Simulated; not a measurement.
# HfPbO3: the band gap up the ladder of functionals

The task here is to estimate one member of a computed series from the others.

Code: an electronic-structure code. PAW datasets, plane waves. Calculated at 0 K for a non-magnetic cell.

### The system as given

The cell was relaxed beforehand with r2SCAN.

Space group Pm-3m (No. 221), cubic; conventional cell a = 4.132 Å, 14.11 Å³ an atom. Hf has 6 O at 2.07 Å; Pb has 12 O at 2.92 Å; O has 2 Hf at 2.07 Å and 4 Pb at 2.92 Å.

Structure file:

```xyz
5
Lattice="4.1320 0.0000 0.0000 0.0000 4.1320 0.0000 0.0000 0.0000 4.1320" Properties=species:S:1:pos:R:3 pbc="T T T"
Hf    2.0660    2.0660    2.0660
Pb    0.0000    0.0000    0.0000
O     0.0000    2.0660    2.0660
O     2.0660    0.0000    2.0660
O     2.0660    2.0660    0.0000
```

Set-up of the first run:

Input file input.yaml:

```yaml
crystal:
  lattice:
    - [4.131994885, 0.0, 0.0]
    - [0.0, 4.131994885, 0.0]
    - [0.0, 0.0, 4.131994885]
  atoms:
    - { symbol: Hf, position: [0.5, 0.5, 0.5] }
    - { symbol: Pb, position: [0.0, 0.0, 0.0] }
    - { symbol: O, position: [0.0, 0.5, 0.5] }
    - { symbol: O, position: [0.5, 0.0, 0.5] }
    - { symbol: O, position: [0.5, 0.5, 0.0] }
kpoints:
  mp_grid: { grid: [6, 6, 6] }
  band_path:
    path:
      - [[0.0, 0.0, 0.0], [-6.034744950696e-70, 0.5, 1.5536724173e-35], [0.5, 0.5, -6.214689669199e-35], [0.0, 0.0, 0.0], [0.5, 0.5, 0.5], [-6.034744950696e-70, 0.5, 1.5536724173e-35]]
      - [[0.5, 0.5, 0.5], [0.5, 0.5, -6.214689669199e-35]]
    npoints: 10
hamiltonian:
  xc: pbe
scf:
  occupations: { method: fermi_dirac, width: 0.02 }
  n_extra_bands: 5
output:
  forces: true
  stress: true
  eigenvalues: true
```

Command:

```console
dft run input.yaml --threads 4 --pin off --max-ram 5529MiB --backend cpu --events-out ev --progress --plain --runs-dir out
```

Steps of the session up to this table: PBE band path; Single point with r2SCAN; HSE06; PBE+SOC; PBE0 at the same geometry; LDA; DDH-PBE0 at the same geometry; LC-ωPBE at the same geometry.

One table of the session follows, with a row left open; its other results are not shown here.

```
   level  gap (eV)
     PBE         ?
  r2SCAN      2.91
   HSE06      3.50
 PBE+SOC      2.11
    PBE0      4.18
     LDA      2.35
DDH-PBE0      3.48
 LC-ωPBE      8.18
```

Estimate the missing values for PBE.

The run gave: gap (eV): 2.47. In the column «gap (eV)» it lies between LDA (2.35) and r2SCAN (2.91).

Meshes: PBE 6×6×6, r2SCAN 6×6×6, HSE06 4×4×4, PBE+SOC 6×6×6, PBE0 4×4×4, LDA 6×6×6, DDH-PBE0 4×4×4, LC-ωPBE 4×4×4.

In words: PBE+SOC gives the least gap, 2.11 eV, and LC-ωPBE the largest, 8.18 eV. Against HSE06, PBE is short by 1.03 eV, at 70 % of it, and r2SCAN 83 %. PBE0 lies 0.67 eV above HSE06, which differs from it by screening the long-range exchange. The levels disagree on whether the gap is direct.

Caveats from the session: Warnings in the runs' records: stress scf threshold loose, stress exchange threshold loose.

Timing: 8 timed runs behind this (inputs of 5 atoms) took 1.3 to 43 s of wall time each (median 17 s), on 4 threads of Arm Neoverse V2. Among them: LDA single point, 1.3 s; PBE band structure, 1.8 s; r2SCAN single point, 2.5 s; LC-wPBE single point, 25 s; PBE0 single point, 32 s; HSE06 single point, 33 s. Each time covers all that its run computed. The hosts were shared, and the program was a development build.
